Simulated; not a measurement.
# AlCdO6: one candidate of a structure search, part 2 of 3

Where does this trial cell of AlCdO6 go when cell and atoms are let free?

DFT PBE, scalar-relativistic, plane waves, PAW. The steps go on from the part before.

## Step 4: Rough relaxation on the coarse mesh

Input file input.yaml:

```yaml
crystal:
  lattice:
    - [5.8110817, 0.0, 0.0]
    - [0.0, 5.8110817, 0.0]
    - [0.0, 0.0, 4.10905528]
  atoms:
    - { symbol: Al, position: [0.0, 0.0, 0.0] }
    - { symbol: Cd, position: [0.5, 0.5, 0.0] }
    - { symbol: O, position: [0.0, 0.0, 0.5], spin: 1.0 }
    - { symbol: O, position: [0.5, 0.5, 0.5], spin: 1.0 }
    - { symbol: O, position: [0.25, 0.25, 0.0], spin: 1.0 }
    - { symbol: O, position: [0.75, 0.75, 0.0], spin: 1.0 }
    - { symbol: O, position: [0.25, 0.75, 0.0], spin: 1.0 }
    - { symbol: O, position: [0.75, 0.25, 0.0], spin: 1.0 }
basis:
  ecutwfc: 420
kpoints:
  mp_grid: { grid: [4, 4, 4] }
hamiltonian:
  xc: pbe
scf:
  occupations: { method: gaussian, width: 0.1 }
  lower_state_search: "off"
output:
  forces: true
  stress: true
  eigenvalues: true
  populations: true
magnetization:
  spin_polarized: true
relax:
  adjacent_minimum: "off"
  f_tol: 0.04
  max_steps: 70
  cell: { stress_tol: 0.4 }
```

Command:

```bash
dft run input.yaml --threads 1 --pin off --max-ram 2560MiB --backend cpu --events-out ev --progress --plain --runs-dir out
```

Standard output:

```text
Warning: RAYON_NUM_THREADS=1 ignored (pool sized by the plan → 1); use --threads N
Engine: dft, aarch64-unknown-linux-gnu
Pseudopotentials: kind: paw
Pseudopotential: Al, paw, valence charge 3, recommended cutoff 420 eV (normal), Al.paw
Pseudopotential: Cd, paw, valence charge 20, recommended cutoff 420 eV (normal), Cd.paw
Pseudopotential: O, paw, valence charge 6, recommended cutoff 420 eV (normal), O.paw
Functional definition: PBE
  parameter kappa = 0.804
  parameter beta = 0.06672455060314922
  exchange = pbe_x(kappa = kappa, mu = beta*pi^2/3)
  correlation = pbe_c(beta = beta)
Crystal: 8 atoms, lattice volume = 138.757 Å³
Basis set: ecut = 420 eV, 2713 PW (Γ), exchange–correlation on 80×80×60 points (8 copies of the dense FFT grid, shifted against one another)
Bands: 41, of which v1, the nominal top of the filled ones, is band 30 counted from 1 (29 counted from 0)
Symmetry: 16 space group operations
Space group: P4/mmm (ITA 123), of the structure as read, at distance tolerance 5.2e-5 Å
Magnetic group: BNS 123.339 (UNI 999), of the structure as read, at distance tolerance 5.2e-5 Å
k-points: 18 of 64
Non-local potential: Al, projectors of the file, l = 0: 2, l = 1: 2, l = 2: 1
Non-local potential: Cd, projectors of the file, l = 0: 3, l = 1: 2, l = 2: 2, l = 3: 1
Non-local potential: O, projectors of the file, l = 0: 2, l = 1: 2, l = 2: 1
PAW form: soft (Blöchl's): semilocal exchange-correlation on the pseudo side does not see the compensation charge
PAW one-centre angular grid: Al, 110 points (default); XC on 64 Gauss nodes
PAW one-centre angular grid: Cd, 590 points (default); XC on 64 Gauss nodes
PAW one-centre angular grid: O, 110 points (default); XC on 64 Gauss nodes
Initial density: superposition of atomic densities (chi_scale 0.1, normalization cell, long waves kept (reshape's long-wave potential 0.38 eV rms))
Starting moments: Σ|m| = 6 μB on 6 of 8 sites
Initial wavefunctions: pseudopotential atomic-orbital guess
Functional: x = pbe(κ = 0.804, μ = 0.2195149727645171), c = pbe(β = 0.06672455060314922)
SCF iter   1: F=—  HF=-12186.895367 eV  |F-HF|=—  |Δ(HF+E_count)|=         —  Δρ=8.56e-2 (↑5.09e-2 ↓8.56e-2)  dr2=4.03e1  dr2_m=1.23e0  M=6.156 μB ∫|m|=6.313 μB  β_m=0.30  ethr=3.10e-3  ⟨swp⟩=6.8  Hψ=6656  notcnv=0  defer=2
preconditioner: auto → none  [metal: Δε(μ)=0.014 eV  Ē_g=14.981 eV  σ=0.100 eV  W_gap=0.08  n_scr=30 (ndim 8)  ℏωp=22.5 eV  f_vac=0.215  D(μ)=14.03/eV (n_scr^D=176)  sad-step TF]
SCF iter   2: F=—  HF=-12183.122172 eV  |F-HF|=—  |Δ(HF+E_count)|=    3.77e0  Δρ=6.61e-2 (↑3.57e-2 ↓6.61e-2)  dr2=1.22e1  dr2_m=1.20e0  M=6.998 μB ∫|m|=7.132 μB  β_m=0.30  ethr=3.10e-3  ⟨swp⟩=2.9  Hψ=3291  notcnv=0  defer=174
SCF iter   3: F=—  HF=-12181.233625 eV  |F-HF|=—  |Δ(HF+E_count)|=    1.89e0  Δρ=5.59e-2 (↑1.85e-2 ↓5.59e-2)  dr2=1.11e1  dr2_m=8.77e-1  M=6.846 μB ∫|m|=6.970 μB  β_m=0.30  ethr=3.10e-3  ⟨swp⟩=3.2  Hψ=3219  notcnv=0  defer=160
SCF iter   4: F=—  HF=-12180.535607 eV  |F-HF|=—  |Δ(HF+E_count)|=   6.98e-1  Δρ=2.70e-2 (↑1.22e-2 ↓2.70e-2)  dr2=1.30e0  dr2_m=2.53e-1  M=6.500 μB ∫|m|=6.660 μB  β_m=0.30  ethr=3.10e-3  ⟨swp⟩=2.9  Hψ=2214  notcnv=0  defer=158
SCF iter   5: F=—  HF=-12181.388965 eV  |F-HF|=—  |Δ(HF+E_count)|=   8.53e-1  Δρ=7.22e-2 (↑1.42e-2 ↓7.22e-2)  dr2=1.26e1  dr2_m=1.36e0  M=6.833 μB ∫|m|=7.015 μB  β_m=0.30  ethr=2.20e-3  ⟨swp⟩=2.4  Hψ=2684  notcnv=0  defer=153
SCF iter   6: F=—  HF=-12180.853507 eV  |F-HF|=—  |Δ(HF+E_count)|=   5.35e-1  Δρ=4.49e-2 (↑1.30e-2 ↓4.49e-2)  dr2=5.86e0  dr2_m=4.11e-1  M=6.628 μB ∫|m|=6.810 μB  β_m=0.30  ethr=2.20e-3  ⟨swp⟩=2.1  Hψ=1831  notcnv=0  defer=151
SCF iter   7: F=—  HF=-12180.742220 eV  |F-HF|=—  |Δ(HF+E_count)|=   1.11e-1  Δρ=5.78e-2 (↑7.14e-3 ↓5.78e-2)  dr2=5.73e0  dr2_m=1.24e0  M=6.500 μB ∫|m|=6.702 μB  β_m=0.30  ethr=2.20e-3  ⟨swp⟩=2.3  Hψ=2173  notcnv=0  defer=165
SCF iter   8: F=—  HF=-12180.589395 eV  |F-HF|=—  |Δ(HF+E_count)|=   1.53e-1  Δρ=2.54e-2 (↑4.19e-3 ↓2.54e-2)  dr2=1.20e0  dr2_m=2.20e-1  M=6.501 μB ∫|m|=6.690 μB  β_m=0.30  ethr=2.20e-3  ⟨swp⟩=2.0  Hψ=1686  notcnv=0  defer=164
SCF iter   9: F=—  HF=-12180.574541 eV  |F-HF|=—  |Δ(HF+E_count)|=   1.49e-2  Δρ=1.85e-2 (↑3.63e-3 ↓1.85e-2)  dr2=7.41e-1  dr2_m=9.96e-2  M=6.513 μB ∫|m|=6.707 μB  β_m=0.30  ethr=2.03e-3  ⟨swp⟩=1.0  Hψ=1475  notcnv=0  defer=161
Mixer restart at iter 9: flushing history
spin-set hold released at iteration 9 (site moments contracting): the magnetisation degrees of freedom join the quasi-Newton model from the next iteration; the mixer history was flushed
SCF iter  10: F=—  HF=-12181.272801 eV  |F-HF|=—  |Δ(HF+E_count)|=   6.98e-1  Δρ=6.72e-2 (↑1.15e-2 ↓6.72e-2)  dr2=1.09e1  dr2_m=1.16e0  M=6.835 μB ∫|m|=7.036 μB  β_m=0.16  ethr=1.26e-3  ⟨swp⟩=2.3  Hψ=2338  notcnv=0  defer=155  recentre
SCF iter  11: F=—  HF=-12180.546392 eV  |F-HF|=—  |Δ(HF+E_count)|=   7.26e-1  Δρ=4.81e-3 (↑2.57e-3 ↓4.81e-3)  dr2=1.74e-2  dr2_m=1.32e-2  M=6.524 μB ∫|m|=6.717 μB  β_m=0.22  ethr=1.26e-3  ⟨swp⟩=2.2  Hψ=2133  notcnv=0  defer=158
SCF iter  12: F=—  HF=-12180.550997 eV  |F-HF|=—  |Δ(HF+E_count)|=   4.61e-3  Δρ=5.99e-3 (↑2.37e-3 ↓5.99e-3)  dr2=8.04e-2  dr2_m=1.33e-2  M=6.544 μB ∫|m|=6.737 μB  β_m=0.06  ethr=2.95e-5  ⟨swp⟩=1.7  Hψ=1743  notcnv=0  defer=159
SCF iter  13: F=—  HF=-12180.553861 eV  |F-HF|=—  |Δ(HF+E_count)|=   2.86e-3  Δρ=8.57e-3 (↑1.86e-3 ↓8.57e-3)  dr2=1.47e-1  dr2_m=2.39e-2  M=6.523 μB ∫|m|=6.724 μB  β_m=0.07  ethr=2.95e-5  ⟨swp⟩=2.0  Hψ=1551  notcnv=0  defer=159
SCF iter  14: F=—  HF=-12180.550716 eV  |F-HF|=—  |Δ(HF+E_count)|=   3.14e-3  Δρ=3.49e-3 (↑1.36e-3 ↓3.49e-3)  dr2=1.59e-2  dr2_m=5.45e-3  M=6.529 μB ∫|m|=6.731 μB  β_m=0.14  ethr=2.95e-5  ⟨swp⟩=1.0  Hψ=1393  notcnv=0  defer=157
SCF iter  15: F=—  HF=-12180.552185 eV  |F-HF|=—  |Δ(HF+E_count)|=   1.47e-3  Δρ=1.02e-3 (↑5.16e-4 ↓1.02e-3)  dr2=9.55e-4  dr2_m=5.93e-4  M=6.528 μB ∫|m|=6.737 μB  β_m=0.26  ethr=2.69e-5  ⟨swp⟩=1.0  Hψ=1366  notcnv=0  defer=157
SCF iter  16: F=—  HF=-12180.552499 eV  |F-HF|=—  |Δ(HF+E_count)|=   3.14e-4  Δρ=3.86e-4 (↑2.59e-4 ↓3.86e-4)  dr2=4.87e-5  dr2_m=1.09e-4  M=6.528 μB ∫|m|=6.739 μB  β_m=0.38  ethr=1.62e-6  ⟨swp⟩=2.5  Hψ=2110  notcnv=0  defer=157
SCF iter  17: F=—  HF=-12180.552598 eV  |F-HF|=—  |Δ(HF+E_count)|=   9.98e-5  Δρ=2.93e-4 (↑1.19e-4 ↓2.93e-4)  dr2=5.68e-5  dr2_m=4.75e-5  M=6.526 μB ∫|m|=6.738 μB  β_m=0.54  ethr=8.26e-8  ⟨swp⟩=2.0  Hψ=2291  notcnv=0  defer=157
SCF iter  18: F=—  HF=-12180.552851 eV  |F-HF|=—  |Δ(HF+E_count)|=   2.52e-4  Δρ=2.58e-4 (↑7.34e-5 ↓2.58e-4)  dr2=7.43e-5  dr2_m=2.88e-5  M=6.526 μB ∫|m|=6.738 μB  β_m=0.77  ethr=8.26e-8  ⟨swp⟩=2.0  Hψ=2220  notcnv=0  defer=157
SCF iter  19: F=—  HF=-12180.552862 eV  |F-HF|=—  |Δ(HF+E_count)|=   1.19e-5  Δρ=5.09e-5 (↑2.52e-5 ↓5.09e-5)  dr2=4.17e-6  dr2_m=9.76e-7  M=6.525 μB ∫|m|=6.738 μB  β_m=0.67  ethr=8.26e-8  ⟨swp⟩=2.1  Hψ=2180  notcnv=0  defer=157
SCF iter  20: F=—  HF=-12180.552862 eV  |F-HF|=—  |Δ(HF+E_count)|=   5.63e-7  Δρ=3.04e-5 (↑6.55e-6 ↓3.04e-5)  dr2=1.70e-6  dr2_m=2.72e-7  M=6.526 μB ∫|m|=6.738 μB  β_m=0.63  ethr=7.07e-9  ⟨swp⟩=2.1  Hψ=2086  notcnv=0  defer=157
SCF iter  21: F=—  HF=-12180.552862 eV  |F-HF|=—  |Δ(HF+E_count)|=   1.33e-9  Δρ=1.40e-5 (↑7.33e-6 ↓1.40e-5)  dr2=5.07e-7  dr2_m=5.73e-8  M=6.526 μB ∫|m|=6.738 μB  β_m=0.50  ethr=2.88e-9  ⟨swp⟩=2.1  Hψ=1884  notcnv=0  defer=157
iter 22 did not close the SCF: its close was put off for a magnetic moment that had not settled (scf_convergence_deferred on its scf_iter line)
SCF iter  22: F=-12180.552862 eV  HF=-12180.552862 eV  |F-HF|=5.40e-8  |Δ(HF+E_count)|=   5.38e-8  Δρ=8.94e-6 (↑2.94e-6 ↓8.94e-6)  dr2=8.80e-8  dr2_m=3.74e-8  M=6.526 μB ∫|m|=6.738 μB  β_m=0.61  ethr=1.69e-10  ⟨swp⟩=10.9  Hψ=7411  notcnv=0
SCF iter  23: F=—  HF=-12180.552862 eV  |F-HF|=—  |Δ(HF+E_count)|=   4.18e-8  Δρ=1.43e-5 (↑1.11e-6 ↓1.43e-5)  dr2=5.37e-7  dr2_m=5.96e-8  M=6.526 μB ∫|m|=6.738 μB  β_m=0.38  ethr=1.49e-10  ⟨swp⟩=2.3  Hψ=2165  notcnv=0  recentre
SCF iter  24: F=-12180.552862 eV  HF=-12180.552862 eV  |F-HF|=2.33e-8  |Δ(HF+E_count)|=   2.01e-8  Δρ=3.34e-6 (↑2.06e-6 ↓3.34e-6)  dr2=2.80e-8  dr2_m=5.91e-9  M=6.526 μB ∫|m|=6.738 μB  ethr=1.49e-10  ⟨swp⟩=2.0  Hψ=3683  notcnv=0
SCF 1 converged in 24 iterations: F = -12180.552862 eV  dr2 = 2.80e-8
relax step   1: F+E_penalty+E_count = -12180.55286174 eV  Δ(F+E_penalty+E_count) = +0.000e0 eV  max|allowed force component| = 2.269e0 eV/Å  Δτ_max = 0.0000 Å  P = -3.849 GPa  Ω = 138.757 Å³  (24 SCF iters, dr2 threshold 1.00e-7 eV, accepted)
[... from here on, the SCF cycles and remarks between the steps are left out ...]
relax step   2: F+E_penalty+E_count = -12181.68933191 eV  Δ(F+E_penalty+E_count) = -1.136e0 eV  max|allowed force component| = 1.491e0 eV/Å  Δτ_max = 0.0963 Å  P = -2.112 GPa  Ω = 134.307 Å³  energy of the carried Pulay correction = +1.554e-2 eV  (15 SCF iters, dr2 threshold 8.00e-7 eV, accepted)
relax step   3: F+E_penalty+E_count = -12181.93113126 eV  Δ(F+E_penalty+E_count) = -2.418e-1 eV  max|allowed force component| = 1.314e0 eV/Å  Δτ_max = 0.1834 Å  P = +7.091 GPa  Ω = 128.972 Å³  energy of the carried Pulay correction = +3.486e-2 eV  (15 SCF iters, dr2 threshold 8.00e-7 eV, accepted)
relax step   4: F+E_penalty+E_count = -12182.25811307 eV  Δ(F+E_penalty+E_count) = -3.270e-1 eV  max|allowed force component| = 1.620e-1 eV/Å  Δτ_max = 0.0653 Å  P = +0.742 GPa  Ω = 134.342 Å³  energy of the carried Pulay correction = +1.542e-2 eV  (14 SCF iters, dr2 threshold 8.00e-7 eV, accepted)
relax step   5: F+E_penalty+E_count = -12182.26935861 eV  Δ(F+E_penalty+E_count) = -1.125e-2 eV  max|allowed force component| = 5.245e-2 eV/Å  Δτ_max = 0.0174 Å  P = +0.230 GPa  Ω = 136.787 Å³  energy of the carried Pulay correction = +6.822e-3 eV  (13 SCF iters, dr2 threshold 8.00e-7 eV, accepted)
relax step   6: F+E_penalty+E_count = -12182.26810230 eV  Δ(F+E_penalty+E_count) = +1.256e-3 eV  max|allowed force component| = 1.633e-3 eV/Å  Δτ_max = 0.0107 Å  P = -0.081 GPa  Ω = 138.190 Å³  energy of the carried Pulay correction = +1.954e-3 eV  (11 SCF iters, dr2 threshold 4.34e-7 eV, accepted)
relax step   7: F+E_penalty+E_count = -12182.26648638 eV  Δ(F+E_penalty+E_count) = +1.616e-3 eV  max|allowed force component| = 1.698e-3 eV/Å  Δτ_max = 0.0000 Å  P = -0.097 GPa  Ω = 138.190 Å³  stress off target by 2.20e-1 GPa  SCF on the basis re-selected at this cell (its energy is not comparable with the rows above)  (8 SCF iters)
basis re-selected at this cell: Δ(F+E_penalty+E_count) = +1.616e-3 eV, ΔP = -0.016 GPa vs the last step (what re-selecting the basis moved, of the pressure what is left beyond the Pulay correction that the steps carried, after the strain that the cell walked since its last selection, with what the two solves' SCF thresholds leave and, on support functions, any second-order correction that the steps lacked; it is no measure of the basis error at this ecutwfc). This SCF's stress stands 2.20e-1 GPa from its target on what of the cell is left free (relax.cell.stress_tol is 4.00e-1 GPa) and its largest allowed force component is 1.70e-3 eV/Å (relax.f_tol is 4.00e-2 eV/Å): within both
SCF converged after 8 iterations
Magnetization: 6.9682 μB (32.9841 up, 26.0159 down)
Absolute magnetization: 7.1642 μB (∫|ρ↑−ρ↓|, with the PAW one-centre terms)
Spin contamination: 0.0335 ħ² per cell (⟨S²⟩ above its minimum at these occupations)
Per-site moments (μB) at R_I (Å): [(-0.014192182274386038, 0.7498653805731511), (0.14321034495974702, 0.8386182977880446), (1.1120429081567185, 0.8386182977880446), (0.9676525488360637, 0.8386182977880446), (0.950593703405784, 0.7498653805731516), (0.9505937034057841, 0.7498653805731511), (0.9505937034057836, 0.7498653805731513), (0.9505937034057839, 0.7498653805731513)]
Free energy (F): -12182.266486 eV
Harris-Foulkes:  -12182.266486 eV  (|F-HF|=9.26e-9)
Internal energy: -12182.239468 eV  (E = F + TS)
E sigma→0 (E₀):  -12182.252977 eV
Entropy (-TS):   -0.027018 eV (-3.377 meV/atom)
Fermi energy:    0.941150 eV
--- Per-component energies (eV) ---
  E_band       = -837.845854
  E_kinetic    = 1550.766185
  E_local      = -7582.997592  (includes V_loc(G=0)·N_el)
  E_nonlocal   = 339.636249
  E_hartree    = 3203.870059
  E_xc         = -646.800382
  E_vxc        = -798.327352  (∫ρ·V_xc dr)
  E_paw        = -5496.092784  (= ΣΔE_a)
  E_vpaw       = -754.678028  (= ΣTr[D̂ρ^β])
  E_aug_tail   = 0.013827  (compensation charges beyond the density's cutoff)
  E_ewald      = -3550.635028
  E_smearing   = -0.027018  (= −TS)
  E_closure    = -0.000000  (closes the sum)
  Σ components = -12182.266486   (vs F -12182.266486, Δ=0.00e0)
--- Forces (eV/Å), atoms counted from 1 ---
  atom   1  Al    -0.00000000     0.00000000     0.00000000
  atom   2  Cd    -0.00000000    -0.00000000     0.00000000
  atom   3  O     -0.00000000    -0.00000000     0.00000000
  atom   4  O      0.00000000    -0.00000000     0.00000000
  atom   5  O      0.00169804     0.00169804     0.00000000
  atom   6  O     -0.00169804    -0.00169804    -0.00000000
  atom   7  O      0.00169804    -0.00169804     0.00000000
  atom   8  O     -0.00169804     0.00169804    -0.00000000
  max |Σ_I F_I| component: 3.47e-18 eV/Å
--- Stress (GPa, compression-positive) ---
       -0.035096      -0.000000       0.000000
       -0.000000      -0.035096      -0.000000
        0.000000      -0.000000      -0.219781
  P = ⅓ Tr σ = -0.0967 GPa (-0.967 kbar)
--- Band table (eV; the first three rows and the last of 36) ---
  k-point 0 ↑: bands = ["-99.1847", "-60.3534", "-60.2240", "-60.2240", "-17.5641", "-16.8352", "-16.4767", "-16.4767", "-16.2818", "-16.0571", "-5.3858", "-5.3662", "-5.1738", "-5.1229", "-5.1229", "-3.5552", "-3.2231", "-3.2231", "-3.0305", "-2.5197", "-2.5160", "-1.5704", "-1.5704", "-1.1052", "-1.1052", "-1.0827", "-1.0827", "-0.7151", "-0.7111", "-0.7111", "-0.5013", "-0.2700", "-0.2034", "5.7963", "9.4000", "10.7496", "11.1336", "11.1336", "11.7765", "14.4555", "14.7153"]
[... 3 lines left out ...]
--- Relaxed structure (6 steps of the walk, 6 accepted, 1 SCFs on fresh bases) ---
  F+E_penalty+E_count = -12182.26648638 eV   max|allowed force component| = 1.698e-3 eV/Å   (the final SCF, on the basis selected at the relaxed cell)
  cell:  # Å, volume = 138.1899 Å³
    - [5.829790927786663, 2.4320061782922985e-33, 2.1618074997578212e-34]
    - [2.4320061782922985e-33, 5.829790927786663, 9.052467441421333e-34]
    - [1.1464737869511319e-34, 6.401061120376335e-34, 4.0660281104874905]
  atoms:
    - { symbol: Al, position: [3.358348774332175e-19, 5.970397821034956e-19, -1.232968493459396e-34] }
    - { symbol: Cd, position: [0.5, 0.5, 4.370422402860285e-34] }
    - { symbol: O, position: [3.358348774332139e-19, 5.970397821034968e-19, 0.5000000000000001] }
    - { symbol: O, position: [0.5, 0.5, 0.5000000000000001] }
    - { symbol: O, position: [0.22049125682240425, 0.22049125682240425, 5.698723273447513e-34] }
    - { symbol: O, position: [0.7795087431775959, 0.7795087431775959, -1.5392945385518562e-33] }
    - { symbol: O, position: [0.22049125682240425, 0.7795087431775959, -8.377083872547372e-34] }
    - { symbol: O, position: [0.7795087431775959, 0.22049125682240425, -4.2950708893771165e-36] }
--- Löwdin populations: 8 sites ---
  site symbol       q [e]    m [muB]
     0     Al      1.7351    -0.1269
     1     Cd     18.3427     0.0922
     2      O      6.2874     1.2629
     3      O      6.5900     1.1212
     4      O      6.4449     1.1694
     5      O      6.4449     1.1694
     6      O      6.4449     1.1694
     7      O      6.4449     1.1694
  spilling = 0.004492 (of n_electrons = 59.000000)
```

Wall time 4.1 min (1 thread of Arm Neoverse N1, shared host); peak memory 0.48 GiB.

Step by step:

| step | energy from step 1 (eV/cell) | largest force component (eV/Å) | pressure (GPa) | volume (Å³) |
| --- | --- | --- | --- | --- |
| 1 | 0.0000 | 2.2688 | -3.85 | 138.76 |
| 2 | -1.1365 | 1.4908 | -2.11 | 134.31 |
| 3 | -1.3783 | 1.3143 | 7.09 | 128.97 |
| 4 | -1.7053 | 0.1620 | 0.74 | 134.34 |
| 5 | -1.7165 | 0.0525 | 0.23 | 136.79 |
| 6 | -1.7152 | 0.0016 | -0.08 | 138.19 |
| 7 | -1.7136 | 0.0017 | -0.10 | 138.19 |

Step 1 is the start. Step 7 repeats the geometry before it on a plane-wave basis chosen anew for that cell, so its energy need not be comparable with the rows above.

|  | before | after | change |
| --- | --- | --- | --- |
| a (Å) | 5.811 | 5.830 | +0.3 % |
| b (Å) | 5.811 | 5.830 | +0.3 % |
| c (Å) | 4.109 | 4.066 | -1.0 % |
| volume (Å³/atom) | 17.34 | 17.27 | -0.4 % |
| shortest distance (Å) | 2.055 | 1.818 | -11.5 % |
| space group (0.01 Å) | P4/mmm | P4/mmm | same |

The run keeps the 16 symmetry operations of the start, so it could not have lowered the symmetry.

By site:

| atom | moment in the atom's sphere (μB) | Löwdin electrons |
| --- | --- | --- |
| Al1 | -0.01 | 1.74 |
| Cd2 | 0.14 | 18.34 |
| O3 | 1.11 | 6.29 |
| O4 | 0.97 | 6.59 |
| O5 | 0.95 | 6.44 |
| O6 | 0.95 | 6.44 |
| O7 | 0.95 | 6.44 |
| O8 | 0.95 | 6.44 |

The Löwdin counts miss 0.27 of the 59 electrons, which the atomic orbitals do not span, so they are no charges.

(Continued in part 3 of 3.)
